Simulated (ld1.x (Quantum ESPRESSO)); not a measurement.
# Pseudopotential generation for iodine: RRKJ, PBE

Aim: build the potential from the settings below, then test how well it stands in for the atom: other configurations, scattering, ghost states and the plane-wave cutoff that it needs.

Program: ld1.x (Quantum ESPRESSO) 7.5. Reference atom: PBE, scalar-relativistic, spherical and spin-unpolarised. All values are calculated.

## (1) Settings

Typed settings, in words:

```
element                 : iodine (I, Z = 53)
type                    : norm-conserving RRKJ (Kleinman–Bylander form)
frozen core             : [Kr] 4d10
valence charge          : 7
reference configuration : 5s2 5p5
partial waves           : 5s (bound): rc 1.75 bohr; 5p (bound): rc 1.60 bohr; 5d channel at 0.2 Ry: rc 1.80 bohr
local potential         : all-electron potential smoothed inside 1.60 bohr (lloc = -1)
core correction         : a·sin(br)/r model core, default radius (core density twice the valence density)
```

The nodes and maxima of the atom's own shells, from an earlier all-electron run, set the scale for the radii.

All-electron outer shells of the reference configuration (PBE, scalar-relativistic, ld1.x):

```
shell  level (eV)  outermost node (bohr)  outermost maximum (bohr)
   4p     -127.57                   0.37                      0.72
   4d      -50.28                   0.35                      0.78
   5s      -17.41                   0.88                      1.70
   5p       -7.09                   0.96                      2.02
```

## (2) The generation run

I.in

```
 &input
   title='I', zed=53., rel=1, dft='PBE', iswitch=3,
   config='[Kr] 4d10 5s2 5p5 5d-2',
   nld=3, rlderiv=1.95, eminld=-3.0, emaxld=5.0, deld=0.02
 /
 &inputp
   pseudotype=2, tm=.false., rho0=0.001, lloc=-1, rcloc=1.60,
   nlcc=.true.,
   file_pseudopw='I.UPF', file_wfcaegen='ae.wfc', file_wfcncgen='nc.wfc', file_beta='beta', file_chi='chi'
 /
3
5S  1  0   2.00   0.00  1.75  1.75  0.0
5P  2  1   5.00   0.00  1.60  1.60  0.0
5D  3  2  -2.00   0.20  1.80  1.80  0.0
 &test
   configts(1)='5s2 5p5'
 /
```

Launch:

```sh
$ ld1.x < I.in > I.out
```

Output in I.out (without the banner and most projector matrices):

```text
     Program LD1 v.7.5
     --------------------------- All-electron run ----------------------------

     I
     scalar relativistic calculation

     atomic number is 53.00
     dft =PBE   lsd =0 sic =0 latt =0  beta=0.20 tr2=1.0E-14
     Exchange-correlation= PBE
                           (   1   4   3   4   0   0   0)
     mesh =1247 r(mesh) =  99.95380 a.u. xmin = -7.00 dx = 0.01250
     1 Ry =  13.60569312 eV, c = 137.03599908

     n l     nl                  e(Ry)          e(Ha)          e(eV)
     1 0     1S 1( 2.00)     -2424.3583     -1212.1792    -32985.0753
     2 0     2S 1( 2.00)      -374.5694      -187.2847     -5096.2757
     2 1     2P 1( 6.00)      -336.1798      -168.0899     -4573.9590
     3 0     3S 1( 2.00)       -75.5998       -37.7999     -1028.5883
     3 1     3P 1( 6.00)       -63.1611       -31.5805      -859.3504
     4 0     4S 1( 2.00)       -13.2735        -6.6367      -180.5947
     4 1     4P 1( 6.00)        -9.3762        -4.6881      -127.5694
     3 2     3D 1(10.00)       -44.5378       -22.2689      -605.9680
     4 2     4D 1(10.00)        -3.6954        -1.8477       -50.2791
     5 0     5S 1( 2.00)        -1.2794        -0.6397       -17.4072
     5 1     5P 1( 5.00)        -0.5208        -0.2604        -7.0858

     final scf error:  6.9E-15 reached in  24 iterations

     Etot =  -14232.800439 Ry,   -7116.400219 Ha, -193647.115053 eV

     Ekin =   14939.887313 Ry,    7469.943657 Ha,  203267.522078 eV
     Encl =  -34438.631382 Ry,  -17219.315691 Ha, -468561.450163 eV
     Eh   =    5627.968328 Ry,    2813.984164 Ha,   76572.409982 eV
     Exc  =    -362.024698 Ry,    -181.012349 Ha,   -4925.596949 eV

     normalization and overlap integrals

     s(1S/1S) =  1.000000  <r> =   0.0272  <r2> =    0.0010  r(max) =   0.0175
     s(2S/2S) =  1.000000  <r> =   0.1172  <r2> =    0.0162  r(max) =   0.0995
     s(2P/2P) =  1.000000  <r> =   0.1025  <r2> =    0.0128  r(max) =   0.0794
     s(3S/3S) =  1.000000  <r> =   0.3141  <r2> =    0.1127  r(max) =   0.2843
     s(3P/3P) =  1.000000  <r> =   0.3121  <r2> =    0.1130  r(max) =   0.2807
     s(4S/4S) =  1.000000  <r> =   0.7400  <r2> =    0.6185  r(max) =   0.6820
     s(4P/4P) =  1.000000  <r> =   0.7920  <r2> =    0.7147  r(max) =   0.7169
     s(3D/3D) =  1.000000  <r> =   0.2886  <r2> =    0.0986  r(max) =   0.2327
     s(4D/4D) =  1.000000  <r> =   0.9213  <r2> =    0.9944  r(max) =   0.7825
     s(5S/5S) =  1.000000  <r> =   1.9657  <r2> =    4.3827  r(max) =   1.6984
     s(5P/5P) =  1.000000  <r> =   2.4752  <r2> =    7.0926  r(max) =   2.0233

     ------------------------ End of All-electron run ------------------------

     --------------------- Generating NC pseudopotential ---------------------

      Generating local potential from pseudized AE potential:
      Matching radius rcloc =   1.6000

      Local pseudo, rcloc= 1.616 Estimated cut-off energy=     9.53 Ry

      Computing core charge for nlcc:

       r > 1.41 : true rho core
       r < 1.41 : rho core = a sin(br)/r    a=   7.53  b=   1.92

      Integrated core pseudo-charge :   7.04

      Wfc   5S  rcut= 1.741  Estimated cut-off energy=       14.79 Ry
      Using 4 Bessel functions for this wfc, rho(0) = 0.001
      This function has    0 nodes for 0 < r <    1.741

      Wfc   5P  rcut= 1.616  Estimated cut-off energy=       64.75 Ry
      This function has    0 nodes for 0 < r <    1.616

      Wfc   5D  rcut= 1.786  Estimated cut-off energy=       68.79 Ry
      This function has    0 nodes for 0 < r <    1.786

     ------------------- End of pseudopotential generation -------------------

     [... the all-electron block is printed once more ...]


     Computing logarithmic derivative in   1.96105
     Computing logarithmic derivative in   1.96105
     Computing the partial wave expansion
     R is outside the sphere for l=    0 j= 0.00
     R is outside the sphere for l=    1 j= 0.00
     R is outside the sphere for l=    2 j= 0.00

     ---------------------- Testing the pseudopotential ----------------------

     I
     scalar relativistic calculation

     atomic number is 53.00   valence charge is  7.00
     dft =PBE   lsd =0 sic =0 latt =0  beta=0.20 tr2=1.0E-14
     mesh =1247 r(mesh) =  99.95380 xmin = -7.00 dx = 0.01250

     n l     nl             e AE (Ry)        e PS (Ry)    De AE-PS (Ry)
     1 0     5S   1( 2.00)       -1.27940       -1.27941        0.00001
     2 1     5P   1( 5.00)       -0.52079       -0.52079       -0.00000

     eps = 6.2E-15  iter =  3

     Etot =  -14232.800439 Ry,   -7116.400219 Ha, -193647.115053 eV
     Etotps =   -32.199298 Ry,     -16.099649 Ha,    -438.093773 eV

     Ekin =       6.541335 Ry,       3.270668 Ha,      88.999398 eV
     Encl =     -48.393835 Ry,     -24.196918 Ha,    -658.431674 eV
     Ehrt =      18.974519 Ry,       9.487259 Ha,     258.161477 eV
     Ecxc =     -14.466237 Ry,      -7.233119 Ha,    -196.823188 eV
     (Ecc =      -9.058928 Ry,      -4.529464 Ha,    -123.252998 eV)
     Epseu=       5.144921 Ry,       2.572460 Ha,      70.000213 eV

     ---------------------- End of pseudopotential test ----------------------
```

Run time: 3.1 s. Hardware: 1 thread of Neoverse-N1, shared host. This counts the later configuration tests of the new file too.

Partial waves on a coarse radial grid (AE all-electron, PS pseudo):

```csv
r (bohr),5s AE,5s PS,5p AE,5p PS
0.090,-0.1743,0.0071,-0.0962,0.0058
0.180,0.1942,0.0141,0.1738,0.0223
0.270,0.2443,0.0217,0.1837,0.0470
0.360,-0.0057,0.0318,0.0038,0.0763
0.450,-0.2675,0.0476,-0.1878,0.1068
0.540,-0.4058,0.0731,-0.3054,0.1357
0.630,-0.4065,0.1118,-0.3341,0.1618
0.720,-0.3047,0.1659,-0.2904,0.1857
0.810,-0.1449,0.2354,-0.1991,0.2097
0.900,0.0364,0.3178,-0.0828,0.2367
0.990,0.2147,0.4083,0.0419,0.2698
1.080,0.3754,0.5005,0.1638,0.3110
1.170,0.5114,0.5878,0.2764,0.3607
1.260,0.6206,0.6646,0.3760,0.4173
1.350,0.7035,0.7272,0.4613,0.4774
1.440,0.7627,0.7739,0.5323,0.5365
1.530,0.8009,0.8051,0.5896,0.5900
1.620,0.8215,0.8223,0.6343,0.6343
1.710,0.8272,0.8272,0.6677,0.6677
1.800,0.8209,0.8209,0.6909,0.6909
1.890,0.8051,0.8051,0.7054,0.7054
1.980,0.7818,0.7818,0.7122,0.7122
2.070,0.7531,0.7531,0.7127,0.7127
2.160,0.7204,0.7204,0.7076,0.7076
2.250,0.6850,0.6850,0.6981,0.6981
2.340,0.6480,0.6480,0.6850,0.6850
```

(Continued in part 2 of 2.)
